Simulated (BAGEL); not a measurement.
**C2H3ClNSi (SMILES N#C[SiH]CCl) at UHF/6-31G(d) (density fitting with qzvpp-jkfit, spherical functions)**

What is the energy change on altering one bond length of C2H3ClNSi at UHF/6-31G* (density fitting with qzvpp-jkfit, spherical functions)? 

The calculation is run with BAGEL 1.2.2.

30 further runs of the same task are left out: 30 set aside as unsound or not needed.

## (1) The molecule

The species is C2H3ClNSi (8 atoms), meant as a doublet with charge 0. SMILES: `N#C[SiH]CCl`. The coordinates come from a GFN2-xTB relaxation. This is one conformer, not always the lowest.

Bond lengths: N1–C2 1.154 Å, C2–Si3 1.832 Å, Si3–C4 1.904 Å, C4–Cl5 1.795 Å, Si3–H6 1.449 Å, C4–H7 1.088 Å, C4–H8 1.090 Å. Angles: N1–C2–Si3 173.8°, C2–Si3–C4 111.8°, Si3–C4–Cl5 107.9°, C2–Si3–H6 116.3°, C4–Si3–H6 115.9°, Si3–C4–H7 113.8°, Si3–C4–H8 112.5°, Cl5–C4–H7 107.2°, Cl5–C4–H8 106.7°, H7–C4–H8 108.5°.

## (2) The energy at UHF/6-31G(d) (density fitting with qzvpp-jkfit, spherical functions)

input.json

```json
{ "bagel": [

{
  "title": "molecule",
  "basis": "6-31gs.json",
  "df_basis": "qzvpp-jkfit",
  "angstrom": true,
  "geometry": [
    { "atom": "N", "xyz": [       1.922990,      -1.692910,       1.779690 ] },
    { "atom": "C", "xyz": [       1.292430,      -0.849120,       1.309470 ] },
    { "atom": "Si", "xyz": [       0.463450,       0.572620,       0.504110 ] },
    { "atom": "C", "xyz": [      -0.639330,       0.020170,      -0.946490 ] },
    { "atom": "Cl", "xyz": [      -1.366650,       1.489440,      -1.676580 ] },
    { "atom": "H", "xyz": [      -0.106860,       1.568220,       1.389650 ] },
    { "atom": "H", "xyz": [      -0.098880,      -0.497430,      -1.735830 ] },
    { "atom": "H", "xyz": [      -1.467140,      -0.610980,      -0.624020 ] }
  ]
},

{ "title": "uhf", "nopen": 1 },

{ "title": "print", "file": "orbitals.molden", "orbitals": true }

]}
```

The basis set 6-31G* is read from a file made from the Basis Set Exchange's data (not shown).

Command:

```sh
BAGEL_NUM_THREADS=1 BAGEL input.json > input.out
```

Output:

```text
* using 1 threads per process

  ===============================================================
  ===============================================================

  *** Geometry ***

  { "atom" : "N", "xyz" : [      3.633924,     -3.199136,      3.363127 ] },
  { "atom" : "C", "xyz" : [      2.442339,     -1.604604,      2.474540 ] },
  { "atom" : "Si", "xyz" : [      0.875794,      1.082095,      0.952630 ] },
  { "atom" : "C", "xyz" : [     -1.208159,      0.038116,     -1.788607 ] },
  { "atom" : "Cl", "xyz" : [     -2.582594,      2.814634,     -3.168277 ] },
  { "atom" : "H", "xyz" : [     -0.201936,      2.963506,      2.626058 ] },
  { "atom" : "H", "xyz" : [     -0.186856,     -0.940006,     -3.280243 ] },
  { "atom" : "H", "xyz" : [     -2.772493,     -1.154585,     -1.179227 ] },

  Number of auxiliary basis functions:      537

  Since a DF basis is specified, we compute 2- and 3-index integrals:
    o Being stored without compression. Storage requirement is 0.030 GB

  Number of basis functions:       84
  Number of electrons      :       53

    * METHOD: MOLECULE                             0.30

  *** Open-shell HF ***

  === Nuclear Repulsion ===
   225.2110681707

      * DIIS with orbital gradients will be used.

  === UHF iteration (6-31gs.json) ===
      0       -879.99985033          0.03957284           0.20
      1       -880.10595846          0.03918594           0.21
      2       -880.13714461          0.03596997           0.20
      3       -880.28451106          0.00234529           0.20
      4       -880.28650561          0.00088041           0.20
      5       -880.28704839          0.00026991           0.20
      6       -880.28722168          0.00012840           0.19
      7       -880.28731827          0.00007846           0.20
      8       -880.28741533          0.00005849           0.20
      9       -880.28750970          0.00004958           0.19
     10       -880.28763515          0.00004258           0.20
     11       -880.28783988          0.00002695           0.20
     12       -880.28793128          0.00001656           0.20
     13       -880.28798543          0.00000853           0.20
     14       -880.28800998          0.00000517           0.21
     15       -880.28802127          0.00000440           0.19
     16       -880.28803785          0.00000392           0.20
     17       -880.28804958          0.00000349           0.20
     18       -880.28805802          0.00000305           0.20
     19       -880.28806610          0.00000169           0.21
     20       -880.28806585          0.00000099           0.20
     21       -880.28806616          0.00000086           0.20
     22       -880.28806615          0.00000054           0.20
     23       -880.28806619          0.00000027           0.20
     24       -880.28806619          0.00000017           0.20
     25       -880.28806619          0.00000011           0.20
     26       -880.28806619          0.00000005           0.20
     27       -880.28806619          0.00000003           0.20
     28       -880.28806619          0.00000002           0.20
     29       -880.28806619          0.00000001           0.20
     30       -880.28806619          0.00000001           0.20
     31       -880.28806619          0.00000001           0.20
    * SCF iteration converged.

    * S^2 (UHF) is 0.8332

    * Permanent dipole moment:
           (    0.520422,    -0.283838,     0.277675) a.u.

    * METHOD: UHF                                  6.62

    * METHOD: PRINT                                0.01

  ===============================================================
```

Run time: 7.2 s. Hardware: 1 thread of Arm Neoverse V2, shared host; peak memory 0.13 GiB.

## (3) The distorted shape at the same level

input.json

```json
{ "bagel" : [

{
  "title" : "molecule",
  "basis" : "6-31gs.json",
  "df_basis" : "qzvpp-jkfit",
  "angstrom" : true,
  "geometry" : [
    { "atom" : "N", "xyz" : [       1.652777,      -1.434121,       2.174343 ] },
    { "atom" : "C", "xyz" : [       1.022217,      -0.590331,       1.704123 ] },
    { "atom" : "Si", "xyz" : [       0.193237,       0.831409,       0.898763 ] },
    { "atom" : "C", "xyz" : [      -0.909543,       0.278959,      -0.551837 ] },
    { "atom" : "Cl", "xyz" : [      -1.636863,       1.748229,      -1.281927 ] },
    { "atom" : "H", "xyz" : [      -0.377073,       1.827009,       1.784303 ] },
    { "atom" : "H", "xyz" : [      -0.098880,      -0.497430,      -1.735830 ] },
    { "atom" : "H", "xyz" : [      -1.737353,      -0.352191,      -0.229367 ] }
  ]
},

{
  "title" : "uhf",
  "nopen" : 1
},

{
  "title" : "print",
  "file" : "orbitals.molden",
  "orbitals" : true
}

]}
```

The basis set 6-31G* is read from a file made from the Basis Set Exchange's data (not shown).

Command:

```sh
BAGEL_NUM_THREADS=1 BAGEL input.json > input.out
```

Output:

```text
* using 1 threads per process

  ===============================================================
  ===============================================================

  *** Geometry ***

  { "atom" : "N", "xyz" : [      3.123296,     -2.710096,      4.108913 ] },
  { "atom" : "C", "xyz" : [      1.931710,     -1.115564,      3.220326 ] },
  { "atom" : "Si", "xyz" : [      0.365165,      1.571135,      1.698416 ] },
  { "atom" : "C", "xyz" : [     -1.718787,      0.527156,     -1.042821 ] },
  { "atom" : "Cl", "xyz" : [     -3.093223,      3.303674,     -2.422491 ] },
  { "atom" : "H", "xyz" : [     -0.712565,      3.452547,      3.371844 ] },
  { "atom" : "H", "xyz" : [     -0.186856,     -0.940006,     -3.280243 ] },
  { "atom" : "H", "xyz" : [     -3.283121,     -0.665545,     -0.433441 ] },

  Number of auxiliary basis functions:      537

  Since a DF basis is specified, we compute 2- and 3-index integrals:
    o Being stored without compression. Storage requirement is 0.030 GB

  Number of basis functions:       84
  Number of electrons      :       53

    * METHOD: MOLECULE                             0.30

  *** Open-shell HF ***

  === Nuclear Repulsion ===
   223.0945747228

      * DIIS with orbital gradients will be used.

  === UHF iteration (6-31gs.json) ===
      0       -879.90574610          0.03960372           0.20
      1       -880.01253822          0.03962882           0.20
      2       -880.04530929          0.03636830           0.21
      3       -880.19693971          0.00246499           0.20
      4       -880.19917574          0.00097070           0.20
      5       -880.19979471          0.00032212           0.20
      6       -880.19997593          0.00016448           0.20
      7       -880.20007595          0.00008989           0.20
      8       -880.20019301          0.00006047           0.20
      9       -880.20028116          0.00005172           0.20
     10       -880.20037166          0.00004599           0.20
     11       -880.20059201          0.00002994           0.20
     12       -880.20071081          0.00001990           0.20
     13       -880.20078474          0.00001267           0.19
     14       -880.20082591          0.00000754           0.20
     15       -880.20084331          0.00000632           0.20
     16       -880.20086431          0.00000572           0.20
     17       -880.20088808          0.00000545           0.20
     18       -880.20089725          0.00000527           0.20
     19       -880.20091503          0.00000494           0.19
     20       -880.20092678          0.00000469           0.20
     21       -880.20093399          0.00000446           0.20
     22       -880.20094366          0.00000422           0.19
     23       -880.20095258          0.00000410           0.20
     24       -880.20095636          0.00000405           0.20
     25       -880.20096718          0.00000401           0.19
     26       -880.20097075          0.00000395           0.20
     27       -880.20098792          0.00000392           0.20
     28       -880.20099964          0.00000377           0.20
     29       -880.20101307          0.00000382           0.20
     30       -880.20101528          0.00000353           0.20
     31       -880.20102574          0.00000310           0.20
     32       -880.20102942          0.00000306           0.20
     33       -880.20103309          0.00000288           0.20
     34       -880.20103732          0.00000274           0.19
     35       -880.20104546          0.00000247           0.19
     36       -880.20104714          0.00000204           0.20
     37       -880.20104712          0.00000056           0.19
     38       -880.20104717          0.00000040           0.19
     39       -880.20104718          0.00000018           0.20
     40       -880.20104717          0.00000014           0.19
     41       -880.20104718          0.00000007           0.20
     42       -880.20104718          0.00000005           0.20
     43       -880.20104718          0.00000003           0.20
     44       -880.20104718          0.00000001           0.19
     45       -880.20104718          0.00000001           0.20
    * SCF iteration converged.

    * S^2 (UHF) is 0.8863

    * Permanent dipole moment:
           (    0.600809,    -0.416058,     0.205832) a.u.

    * METHOD: UHF                                  9.30

    * METHOD: PRINT                                0.01

  ===============================================================
```

It took 9.9 s on 1 thread of Arm Neoverse V2, shared host; peak memory 0.13 GiB.

## (4) Results

At UHF/6-31G* (density fitting with qzvpp-jkfit, spherical functions):

```
                                                         quantity          value
                                        first shape: total energy  -880.28807 Eh
                                       first shape: dipole moment         1.66 D
                                                first shape: ⟨S²⟩          0.833
                                    distorted shape: total energy  -880.20105 Eh
                                   distorted shape: dipole moment         1.93 D
                                            distorted shape: ⟨S²⟩          0.886
energy change with the C4–H7 bond stretched from 1.088 to 1.632 Å       2.368 eV
```

In words: With the C4–H7 bond stretched from 1.088 to 1.632 Å the energy rises by 2.37 eV (55 kcal/mol). The first shape isn't relaxed at this level, so the change isn't measured from a minimum. ⟨S²⟩ (distorted shape) is 0.89 where a pure doublet has 0.75: the reference is spin-contaminated.
